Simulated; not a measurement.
# Monolayer of MoS2, 3 atoms, biaxial strain +2.0 %

What do PBEsol, HSE06 and r²SCAN give for the perfect crystal in this cell, and at what cost?

Method: density functional theory, PAW datasets, plane waves.

**1. The starting cell**

3 atoms (1 Mo, 2 S); a = 3.203 Å, b = 3.203 Å, c = 18.000 Å, α = 90.00°, β = 90.00°, γ = 120.00°.

Steps to follow: (2) PBEsol relaxation at a 9×9×1 mesh, on 7 threads of Arm Neoverse-V2; (3) HSE06 single point at a 6×6×1 mesh, on 7 threads of Arm Neoverse-V2; (4) r²SCAN single point at a 6×6×1 mesh, on 7 threads of Arm Neoverse-V2.

As a file:

```
Mo S
1.0
     3.20336    0.00000    0.00000
    -1.60168    2.77419    0.00000
     0.00000    0.00000   18.00000
Mo S
1 2
Direct
  0.33333 0.66667 0.50000
  0.66667 0.33333 0.58658
  0.66667 0.33333 0.41342
```

**2. Relaxing the atoms with PBEsol**

Contents of in.yaml:

```yaml
crystal:
  lattice:
    - [3.203359, 0.000000, 0.000000]
    - [-1.601679, 2.774190, 0.000000]
    - [0.000000, 0.000000, 18.000000]
  atoms:
    - { symbol: Mo, position: [0.333333, 0.666667, 0.500000] }
    - { symbol: S, position: [0.666667, 0.333333, 0.586577] }
    - { symbol: S, position: [0.666667, 0.333333, 0.413423] }
kpoints:
  mp_grid: { grid: [9, 9, 1] }
hamiltonian:
  xc: pbesol
scf:
  occupations: { method: fermi_dirac, width: 0.01 }
relax:
  f_tol: 0.03
  max_steps: 80
  escape_saddle: false
  adjacent_minimum: "off"
output:
  forces: true
  eigenvalues: true
  populations: true
```

Command:

```console
$ dft run in.yaml --threads 7 --pin off --max-ram 13300MiB --runs-dir r --events-out ev --progress --plain
```

Only the run's report was kept, not its log:

```csv
item,value
plane waves,3157
k points,12
bands,17
electrons,26
SCF iterations of the last step,4
free energy (eV),-6670.1063
E at zero smearing (eV),-6670.1063
Fermi energy (eV),0.227
largest force (eV/Å),0.001 on atom 2
```

It took 1.7 s on 7 threads of Arm Neoverse-V2, shared host; peak memory 0.63 GiB.

Step by step:

| accepted step | energy change (eV) | largest force component (eV/Å) | SCF cycles |
| --- | --- | --- | --- |
| 1 | 0.000 | 0.395 | 6 |
| 2 | -0.006 | 0.211 | 5 |
| 3 | -0.008 | 0.001 | 5 |
| 4 | -0.008 | 0.001 | 4 |

Spacing of the frontier levels at a 9×9×1 mesh: 1.39 eV (-0.463 to 0.924 eV).

The top filled level lies 5.88 eV and the lowest empty level 4.49 eV below the vacuum level.

**3. Single point with HSE06**

Contents of in.yaml:

```yaml
crystal:
  lattice:
    - [3.203359, 0.000000, 0.000000]
    - [-1.601679, 2.774190, 0.000000]
    - [0.000000, 0.000000, 18.000000]
  atoms:
    - { symbol: Mo, position: [0.333333, 0.666667, 0.500000] }
    - { symbol: S, position: [0.666667, 0.333333, 0.585400] }
    - { symbol: S, position: [0.666667, 0.333333, 0.414600] }
kpoints:
  mp_grid: { grid: [6, 6, 1] }
hamiltonian:
  xc: hse06
scf:
  occupations: { method: fermi_dirac, width: 0.01 }
output:
  forces: true
  eigenvalues: true
  populations: true
  eigenstates: { kpoints: [[0, 0, 0]], e_range: [-4.0, 4.0], localisation: true }
```

Command:

```console
$ dft run in.yaml --threads 7 --pin off --max-ram 13300MiB --runs-dir r --events-out ev --progress --plain
```

Only the run's report was kept, not its log:

```
                   item            value
            plane waves             3157
               k points                7
                  bands               17
              electrons               26
         SCF iterations               17
   outer exchange loops                2
       free energy (eV)       -6765.8053
E at zero smearing (eV)       -6765.8053
      Fermi energy (eV)            0.067
   largest force (eV/Å)  0.126 on atom 2
```

It took 8.5 s on 7 threads of Arm Neoverse-V2, shared host; peak memory 1.7 GiB.

At a 6×6×1 mesh the filled levels end at -0.870 eV and the empty ones begin at 1.011 eV, a spacing of 1.88 eV.

On these atoms HSE06 leaves forces up to 0.13 eV/Å (on S2), as they were relaxed at another level of theory (and may have been on other k points).

Planar mean of the electrostatic potential energy along c, from the vacuum level:

(z (Å), v (eV)): (0.00, 0.00), (0.29, 0.00), (0.58, 0.00), (0.86, 0.00), (1.15, 0.00), (1.58, 0.00), (1.87, 0.00), (2.16, 0.00), (2.45, 0.00), (2.74, 0.00), (3.02, 0.00), (3.31, 0.00), (3.60, 0.00), (3.89, 0.00), (4.18, 0.00), (4.61, -0.01), (4.90, -0.02), (5.18, -0.04), (5.47, -0.09), (5.76, -0.23), (6.05, -0.57), (6.34, -1.44), (6.62, -3.65), (6.91, -8.44), (7.20, -12.28), (7.63, -13.69), (7.92, -12.99), (8.21, -12.83), (8.50, -17.55), (8.78, -22.87), (9.07, -24.16), (9.36, -20.51), (9.65, -14.67), (9.94, -12.46), (10.22, -13.52), (10.66, -13.13), (10.94, -10.75), (11.23, -5.82), (11.52, -2.27), (11.81, -0.90), (12.10, -0.36), (12.38, -0.14), (12.67, -0.06), (12.96, -0.02), (13.25, -0.01), (13.68, 0.00), (13.97, 0.00), (14.26, 0.00), (14.54, 0.00), (14.83, 0.00), (15.12, 0.00), (15.41, 0.00), (15.70, 0.00), (15.98, 0.00), (16.27, 0.00), (16.70, 0.00), (16.99, 0.00), (17.28, 0.00), (17.57, 0.00), (17.86, 0.00)

The top filled level lies 6.32 eV and the lowest empty level 4.44 eV below the vacuum level.

**4. r²SCAN on the same atoms**

in.yaml: that of step 3 with these lines changed.

```diff
@@ -12,3 +12,3 @@
 hamiltonian:
-  xc: hse06
+  xc: r2scan
 scf:
```

Command:

```console
$ dft run in.yaml --threads 7 --pin off --max-ram 13300MiB --runs-dir r --events-out ev --progress --plain
```

The log of the run:

```text
Pseudopotentials: kind: paw
Functional definition: r2SCAN
  parameter k0 = 0.174
  parameter k1 = 0.065
  parameter a1 = 4.9479
  exchange = r2scan_x(k0 = k0, k1 = k1, a1 = a1)
  correlation = r2scan_c
Crystal: 3 atoms, lattice volume = 159.961 Å³
Basis set: ecut = 500 eV, 4031 PW (Γ), exchange–correlation on 96×96×540 points (64 copies of the dense FFT grid, shifted against one another)
Bands: 17, of which v1, the nominal top of the filled ones, is band 13 counted from 1 (12 counted from 0)
Symmetry: 12 space group operations
Space group: P-6m2 (ITA 187), of the structure as read, at distance tolerance 5.4e-5 Å
k-points: 7 of 36 (time reversal used)
Non-local potential: Mo, projectors of the file, l = 0: 3, l = 1: 2, l = 2: 2, l = 3: 1
Non-local potential: S, projectors of the file, l = 0: 2, l = 1: 2, l = 2: 2
PAW form: soft (Blöchl's): semilocal exchange-correlation on the pseudo side does not see the compensation charge
PAW frozen core: Mo, regenerated for the run's functional (the file was generated under x = pbe(κ = 0.804, μ = 0.2195149727645171), c = pbe(β = 0.06672455060314922))
PAW frozen core: S, regenerated for the run's functional (the file was generated under x = pbe(κ = 0.804, μ = 0.2195149727645171), c = pbe(β = 0.06672455060314922))
PAW one-centre angular grid: Mo, 590 points (default); XC on 160 Gauss nodes
PAW one-centre angular grid: S, 302 points (default); XC on 160 Gauss nodes
Initial density: superposition of atomic densities (neutral atoms: chi_scale 0, normalization atom), corrected by the library's trained network
Initial wavefunctions: pseudopotential atomic-orbital guess
Functional: x = r2scan, c = r2scan; τ floored in thin density (d = 2e-4 eV/Å³)
SCF iter   1: F=—  HF=-6782.069608 eV  |F-HF|=—  |Δ(HF+E_count)|=         —  Δρ=5.57e-3  dr2=5.24e-2  dr2_τ=5.06e-2  ethr=1.77e-3  ⟨swp⟩=10.0  Hψ=860  notcnv=0
preconditioner: auto → none  [insulator: Δε(μ)=1.519 eV  Ē_g=8.549 eV  σ=0.010 eV  W_gap=1.00  n_scr=10 (ndim 8)  ℏωp=12.5 eV  f_vac=0.632  D(μ)=0.00/eV (n_scr^D=0)  ε∞_Penn≈3.1]
SCF iter   2: F=—  HF=-6782.134253 eV  |F-HF|=—  |Δ(HF+E_count)|=   6.46e-2  Δρ=6.24e-3  dr2=1.69e-1  dr2_τ=1.15e-2  ethr=2.01e-4  ⟨swp⟩=3.3  Hψ=326  notcnv=0  recentre
SCF iter   3: F=—  HF=-6782.109720 eV  |F-HF|=—  |Δ(HF+E_count)|=   2.45e-2  Δρ=3.33e-3  dr2=1.21e-2  dr2_τ=4.97e-4  ethr=2.01e-4  ⟨swp⟩=3.3  Hψ=242  notcnv=0
SCF iter   4: F=—  HF=-6782.113227 eV  |F-HF|=—  |Δ(HF+E_count)|=   3.51e-3  Δρ=6.84e-4  dr2=2.79e-4  dr2_τ=4.62e-5  ethr=4.64e-5  ⟨swp⟩=3.1  Hψ=243  notcnv=0
SCF iter   5: F=—  HF=-6782.113857 eV  |F-HF|=—  |Δ(HF+E_count)|=   6.30e-4  Δρ=1.29e-4  dr2=1.07e-5  dr2_τ=1.79e-6  ethr=1.07e-6  ⟨swp⟩=3.0  Hψ=281  notcnv=0
SCF iter   6: F=—  HF=-6782.113938 eV  |F-HF|=—  |Δ(HF+E_count)|=   8.13e-5  Δρ=4.42e-5  dr2=1.05e-6  dr2_τ=1.18e-7  ethr=4.10e-8  ⟨swp⟩=2.6  Hψ=233  notcnv=0
SCF iter   7: F=-6782.113941 eV  HF=-6782.113941 eV  |F-HF|=1.32e-7  |Δ(HF+E_count)|=   2.22e-6  Δρ=6.14e-6  dr2=2.84e-8  dr2_τ=3.83e-9  ethr=3.85e-10  ⟨swp⟩=6.4  Hψ=742  notcnv=0
SCF 1 converged in 7 iterations: F = -6782.113941 eV  dr2 = 2.84e-8
NSCF: frozen V_eff on 1 k-points
SCF converged after 7 iterations
Free energy (F): -6782.113941 eV
Harris-Foulkes:  -6782.113941 eV  (|F-HF|=1.32e-7)
Internal energy: -6782.113941 eV  (E = F + TS)
E sigma→0 (E₀):  -6782.113941 eV
Fermi energy:    0.154481 eV
--- Per-component energies (eV) ---
  E_band       = -456.768556
  E_kinetic    = 654.029003
  E_local      = -13702.417642  (includes V_loc(G=0)·N_el)
  E_nonlocal   = 198.379007
  E_hartree    = 6483.515717
  E_xc         = -362.200356
  E_vxc        = -445.670025  (∫ρ·V_xc dr)
  E_paw        = -4435.807604  (= ΣΔE_a)
  E_vpaw       = -154.107717  (= ΣTr[D̂ρ^β])
  E_aug_tail   = 0.000008  (compensation charges beyond the density's cutoff)
  E_vtau       = 25.989635  (kinetic-family band-sum trace: ∫τ·v_τ [+ j·A + Jᵃ·Aᵃ] dr)
  E_ewald      = 4382.828663
  E_core_change = -0.440737  (= ΣΔE_core)
  E_smearing   = -0.000000  (= −TS)
  E_closure    = 0.000000  (closes the sum)
  Σ components = -6782.113941   (vs F -6782.113941, Δ=0.00e0)
--- Forces (eV/Å), atoms counted from 1 ---
  atom   1  Mo    -0.00000000     0.00000000    -0.00000000
  atom   2  S     -0.00000000     0.00000000     0.18444374
  atom   3  S      0.00000000     0.00000000    -0.18444374
  max |Σ_I F_I| component: 3.01e-17 eV/Å
--- Band table (eV; the first three rows and the last of 7) ---
  k-point 0: bands = ["-63.5804", "-36.9669", "-36.7817", "-36.7817", "-15.5032", "-14.0513", "-6.5589", "-3.6340", "-3.6340", "-2.4864", "-2.4740", "-2.4740", "-0.5751", "2.1666", "2.1666", "2.4690", "2.4690"]
  k-point 1: bands = ["-63.5709", "-36.9475", "-36.8776", "-36.8035", "-15.1032", "-13.9024", "-6.1557", "-4.3577", "-3.8015", "-3.2227", "-3.0260", "-1.8475", "-0.9264", "1.8147", "2.0422", "2.0622", "2.7924"]
  k-point 2: bands = ["-63.5519", "-37.0652", "-36.9084", "-36.8467", "-14.1856", "-13.5675", "-6.2141", "-5.0547", "-4.8131", "-3.8353", "-2.3577", "-2.3542", "-1.6817", "1.5881", "1.8024", "2.9360", "3.6034"]
  k-point 6: bands = ["-63.5375", "-37.0663", "-37.0191", "-36.8790", "-13.3690", "-13.2282", "-6.3584", "-5.4941", "-4.9448", "-4.4798", "-3.6897", "-2.9237", "-0.7866", "0.8910", "2.6594", "3.0159", "4.3980"]
--- Löwdin populations: 3 sites ---
  site symbol       q [e]
     0     Mo     13.6234
     1      S      6.0848
     2      S      6.0848
  spilling = 0.007960 (of n_electrons = 26.000000)
```

Wall time 1.2 s (7 threads of Arm Neoverse-V2, shared host); peak memory 0.83 GiB.

Spacing of the frontier levels at a 6×6×1 mesh: 1.47 eV (-0.575 to 0.891 eV).

On these atoms r²SCAN leaves forces up to 0.18 eV/Å (on S2), as they were relaxed at another level of theory (and may have been on other k points).

The top filled level lies 6.03 eV and the lowest empty level 4.57 eV below the vacuum level.

**5. What came out**

```
             level                   time  k points  top filled to lowest empty (eV)  top filled below vacuum (eV)  energy (eV/atom)
PBEsol, relaxation  1.7 s (7 CPU threads)     9×9×1                             1.39                          5.88        -2223.3688
             HSE06  8.5 s (7 CPU threads)     6×6×1                             1.88                          6.32        -2255.2684
            r²SCAN  1.2 s (7 CPU threads)     6×6×1                             1.47                          6.03        -2260.7046
```

| quantity | value |
| --- | --- |
| relaxation | 4 recorded steps, 0.01 eV gained |
| largest shift | 0.02 Å (S3 and others alike) |

**In words.** Relaxation gains 0.01 eV, with shifts up to 0.02 Å (S3 and others alike). At the same k points, r²SCAN gives a spacing 0.41 eV smaller than the 1.88 eV of HSE06. Rows on different k points differ by sampling as well as by level. No spin–orbit coupling is included; with elements this heavy it would shift the edges.
